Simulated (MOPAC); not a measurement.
**PM6-DH+ run of C4HIO3 (SMILES O=C1C=C(I)C(=O)O1)**

Aim: the adiabatic ionisation energy of C4HIO3 at PM6-DH+, from 2 runs. 

The results are computed with MOPAC 23.2.5.

1 further run of the same task is left out (set aside as unsound or not needed).

**1. Starting point**

C4HIO3: 9 atoms, total charge 0, spin state singlet. As SMILES, `O=C1C=C(I)C(=O)O1`. All atoms were displaced at random from a relaxed shape. The run starts from this shape.

Bond lengths: O1–C2 1.205 Å, C2–C3 1.470 Å, C3–C4 1.319 Å, C4–I5 2.055 Å, C4–C6 1.494 Å, C6–O7 1.166 Å, C2–O8 1.388 Å, C6–O8 1.380 Å, C3–H9 1.061 Å. Some angles: O1–C2–C3 129.7°, O1–C2–O8 121.2°, C3–C2–O8 109.1°, C2–C3–C4 106.4°, C3–C4–I5 129.7°, C3–C4–C6 110.0°, I5–C4–C6 120.2°, C4–C6–O7 130.3°, C4–C6–O8 106.0°, O7–C6–O8 123.7°.

**2. A geometry optimisation at PM6-DH+**

input.mop reads:

```
GRADIENTS DISP PRECISE CYCLES=300 GNORM=0.01 EF CHARGE=0 PM6-DH+ AUX(PRECISION=6) T=10M THREADS=1
C4HIO3
O=C1C=C(I)C(=O)O1
O      0.831632 +1    -2.134258 +1     1.156373 +1
C      0.447803 +1    -1.175679 +1     0.535554 +1
C      0.227573 +1     0.206727 +1     0.984322 +1
C     -0.217360 +1     0.872329 +1    -0.064133 +1
I     -0.742731 +1     2.851261 +1    -0.237950 +1
C     -0.315011 +1    -0.037945 +1    -1.245049 +1
O     -0.671142 +1     0.175159 +1    -2.334782 +1
O      0.102624 +1    -1.277877 +1    -0.804838 +1
H      0.432661 +1     0.512383 +1     1.979613 +1
```

On the command line:

```console
$ mopac input.mop
```

input.out:

```text
MOPAC v23.2.5
PM6-DH+ CALCULATION RESULTS
[...]
 *  GNORM      - EXIT WHEN GRADIENT NORM DROPS BELOW 0.010
[...]
           Empirical Formula: C4 H O3 I  =     9 atoms
      MOLECULAR POINT GROUP   :   Cs
[...]
 CYCLE:     1 TIME:   0.008 TIME LEFT: 10.00M  GRAD.:   150.389 HEAT: -59.92121
[...]
 CYCLE:    42 TIME:   0.000 TIME LEFT: 10.00M  GRAD.:     0.007 HEAT: -65.35905
[...]
     SCF FIELD WAS ACHIEVED
[...]
                              SUM =        -65.35905 KCAL/MOL = FINAL HEAT OF FORMATION
          TOTAL ENERGY            =      -1625.10998 EV
          ELECTRONIC ENERGY       =      -5603.99882 EV
          CORE-CORE REPULSION     =       3978.88885 EV
          COSMO AREA              =        149.35 SQUARE ANGSTROMS
          COSMO VOLUME            =        142.55 CUBIC ANGSTROMS
          GRADIENT NORM           =          0.00659          =       0.00220 PER ATOM
          IONIZATION POTENTIAL    =         10.825130 EV
          HOMO LUMO ENERGIES (EV) =        -10.825 -2.226
          NO. OF FILLED LEVELS    =         21
          MOLECULAR WEIGHT        =        223.9546         POINT GROUP:  Cs
[...]
                             CARTESIAN COORDINATES
   1    O        0.849654971    -2.176275642     1.154713175
   2    C        0.460351185    -1.214760434     0.576519099
   3    C        0.223591509     0.222021178     0.979520582
   4    C       -0.227817430     0.902191042    -0.076246132
   5    I       -0.745732460     2.890671348    -0.216783412
   6    C       -0.329506129    -0.022973380    -1.269650988
   7    O       -0.667141650     0.103373623    -2.398896850
   8    O        0.106228498    -1.302407896    -0.801680913
   9    H        0.420798737     0.548659928     1.993489442
           Empirical Formula: C4 H O3 I  =     9 atoms
      MOLECULAR POINT GROUP   :   Cs
[...]
              NET ATOMIC CHARGES AND DIPOLE CONTRIBUTIONS
  ATOM NO.   TYPE          CHARGE      No. of ELECS.   s-Pop       p-Pop       d-Pop
    1          O          -0.345466        6.3455     1.84632     4.49915
    2          C           0.606015        3.3940     1.09907     2.29492
    3          C          -0.209236        4.2092     1.14984     3.05940
    4          C          -0.177603        4.1776     1.13442     3.04318
    5          I           0.092719        6.9073     1.97655     4.92562     0.00512
    6          C           0.618239        3.3818     1.09686     2.28490
    7          O          -0.329026        6.3290     1.84563     4.48339
    8          O          -0.468168        6.4682     1.87155     4.59661
    9          H           0.212527        0.7875     0.78747
 DIPOLE           X         Y         Z       TOTAL
 POINT-CHG.    -0.166     3.627     2.605     4.469
 HYBRID        -0.091     0.157    -0.197     0.268
 SUM           -0.257     3.784     2.408     4.492
[...]
 * JOB ENDED NORMALLY *
[...]
```

Run time: 0.2 s. Hardware: 1 thread of Arm Neoverse V1, shared host.

The path in brief:

```tsv
step	energy from the first frame kept (eV)	largest force (eV/Å)
0	0.0000	3.5998
2	-0.1940	1.2889
4	-0.2190	0.3192
6	-0.2253	0.8720
8	-0.2332	0.2507
10	-0.2342	0.1328
12	-0.2349	0.0796
14	-0.2356	0.0510
16	-0.2357	0.0197
18	-0.2358	0.0052
20	-0.2358	0.0035
22	-0.2358	0.0046
24	-0.2358	0.0067
26	-0.2358	0.0036
28	-0.2358	0.0023
30	-0.2358	0.0036
32	-0.2358	0.0017
34	-0.2358	0.0031
36	-0.2358	0.0013
38	-0.2358	0.0010
40	-0.2358	0.0003
41	-0.2358	0.0002
```

After the run. Bond lengths: O1–C2 1.188 Å, C2–C3 1.511 Å, C3–C4 1.335 Å, C4–I5 2.060 Å, C4–C6 1.513 Å, C6–O7 1.185 Å, C2–O8 1.426 Å, C6–O8 1.430 Å, C3–H9 1.083 Å. Some angles: O1–C2–C3 133.7°, O1–C2–O8 120.2°, C3–C2–O8 106.1°, C2–C3–C4 109.1°, C3–C4–I5 129.1°, C3–C4–C6 109.6°, I5–C4–C6 121.3°, C4–C6–O7 134.8°, C4–C6–O8 105.6°, O7–C6–O8 119.6°.

**3. The doublet cation: a geometry optimisation at PM6-DH+**

calc.mop reads:

```
PM6-DH+ DISP CHARGE=1 CYCLES=300 DOUBLET UHF GNORM=0.05 AUX(PRECISION=6) T=10M THREADS=1
C4HIO3

O 0.849655 1 -2.176276 1 1.154713 1
C 0.460351 1 -1.214760 1 0.576519 1
C 0.223592 1 0.222021 1 0.979521 1
C -0.227817 1 0.902191 1 -0.076246 1
I -0.745732 1 2.890671 1 -0.216783 1
C -0.329506 1 -0.022973 1 -1.269651 1
O -0.667142 1 0.103374 1 -2.398897 1
O 0.106228 1 -1.302408 1 -0.801681 1
H 0.420799 1 0.548660 1 1.993489 1
```

On the command line:

```console
$ mopac calc.mop
```

calc.out (excerpt; [...] marks lines left out):

```text
MOPAC v23.2.5
PM6-DH+ CALCULATION RESULTS
[...]
 *  GNORM      - EXIT WHEN GRADIENT NORM DROPS BELOW 0.050
[...]
           Empirical Formula: C4 H O3 I  =     9 atoms
      MOLECULAR POINT GROUP   :   Cs
[...]
 CYCLE:     1 TIME:   0.008 TIME LEFT: 10.00M  GRAD.:    57.885 HEAT:  172.2259
[...]
 CYCLE:    24 TIME:   0.008 TIME LEFT: 10.00M  GRAD.:     0.048 HEAT:  171.0882
[...]
     SCF FIELD WAS ACHIEVED
[...]
                              SUM =        171.08823 KCAL/MOL = FINAL HEAT OF FORMATION
          TOTAL ENERGY            =      -1614.85692 EV
          ELECTRONIC ENERGY       =      -5592.95542 EV
          CORE-CORE REPULSION     =       3978.09851 EV
          COSMO AREA              =        149.04 SQUARE ANGSTROMS
          COSMO VOLUME            =        142.47 CUBIC ANGSTROMS
          GRADIENT NORM           =          0.04839          =       0.01613 PER ATOM
          IONIZATION POTENTIAL    =         15.653938 EV
          ALPHA SOMO LUMO (EV)    =        -15.687 -7.728
          BETA  SOMO LUMO (EV)    =        -15.654 -9.652
          NO. OF ALPHA ELECTRONS  =         21
          NO. OF BETA  ELECTRONS  =         20
          MOLECULAR WEIGHT        =        223.9546         POINT GROUP:  Cs
[...]
                             CARTESIAN COORDINATES
[...]
              NET ATOMIC CHARGES AND DIPOLE CONTRIBUTIONS
  ATOM NO.   TYPE          CHARGE      No. of ELECS.   s-Pop       p-Pop       d-Pop
    1          O          -0.202635        6.2026     1.84685     4.35578
    2          C           0.552651        3.4473     1.09916     2.34819
    3          C          -0.041303        4.0413     1.18264     2.85867
    4          C          -0.256689        4.2567     1.14472     3.11197
    5          I           0.755508        6.2445     1.96602     4.27181     0.00666
    6          C           0.610800        3.3892     1.07969     2.30951
    7          O          -0.259143        6.2591     1.84634     4.41280
    8          O          -0.385342        6.3853     1.86841     4.51694
    9          H           0.226154        0.7738     0.77385
 DIPOLE           X         Y         Z       TOTAL
 POINT-CHG.    -0.025     4.140     3.592     5.481
 HYBRID        -0.198     0.797    -0.020     0.822
 SUM           -0.223     4.938     3.571     6.098
[...]
                    (S**2)  =    0.812188
[...]
 * JOB ENDED NORMALLY *
[...]
```

Wall time 0.16 s (1 thread of Arm Neoverse V1, shared host).

The path in brief:

```tsv
step	energy from the first frame kept (eV)	largest force (eV/Å)
0	0.0000	1.5138
1	-0.0273	0.7651
2	-0.0316	1.1466
3	-0.0408	0.5103
4	-0.0440	0.5356
5	-0.0457	0.1833
6	-0.0462	0.2449
7	-0.0479	0.0771
8	-0.0486	0.0386
9	-0.0488	0.0647
10	-0.0489	0.0775
11	-0.0490	0.0522
12	-0.0491	0.0300
13	-0.0492	0.0264
14	-0.0492	0.0513
15	-0.0493	0.0175
16	-0.0493	0.0110
17	-0.0493	0.0066
18	-0.0493	0.0034
19	-0.0493	0.0021
20	-0.0493	0.0021
21	-0.0493	0.0019
22	-0.0493	0.0015
23	-0.0493	0.0016
```

After the run. Bond lengths: O1–C2 1.178 Å, C2–C3 1.540 Å, C3–C4 1.342 Å, C4–I5 2.044 Å, C4–C6 1.534 Å, C6–O7 1.181 Å, C2–O8 1.428 Å, C6–O8 1.405 Å, C3–H9 1.090 Å. Some angles: O1–C2–C3 132.8°, O1–C2–O8 121.8°, C3–C2–O8 105.5°, C2–C3–C4 107.6°, C3–C4–I5 128.8°, C3–C4–C6 110.4°, I5–C4–C6 120.8°, C4–C6–O7 131.5°, C4–C6–O8 104.8°, O7–C6–O8 123.6°.

**4. Outcome**

Level: PM6-DH+.

| quantity | value |
| --- | --- |
| run 1, PM6-DH+: total energy at the end | -59.72169 Eh |
| run 1, PM6-DH+: dipole moment | 4.49 D |
| run 1, PM6-DH+: HOMO energy | -10.82 eV |
| run 1, PM6-DH+: LUMO energy | -2.23 eV |
| run 1, PM6-DH+: HOMO–LUMO gap | 8.60 eV |
| run 1, PM6-DH+: dispersion energy | -4.24 kJ/mol |
| run 1, PM6-DH+: heat of formation | -65.4 kcal/mol |
| doublet cation: total energy at the end | -59.34490 Eh |
| doublet cation: HOMO energy (over α and β) | -15.65 eV |
| doublet cation: LUMO energy (over α and β) | -9.65 eV |
| doublet cation: dispersion energy | -4.21 kJ/mol |
| doublet cation: heat of formation | 171.1 kcal/mol |
| doublet cation: ⟨S²⟩ | 0.812 |
| adiabatic ionisation energy (to the doublet cation, no zero-point term) | 10.253 eV |

In words: The adiabatic ionisation energy (to the doublet cation, no zero-point term) is 10.25 eV (989 kJ/mol). The optimisation (run 1, PM6-DH+) took 41 steps and changed the energy by -0.236 eV. The optimisation (doublet cation) took 23 steps and changed the energy by -0.049 eV.
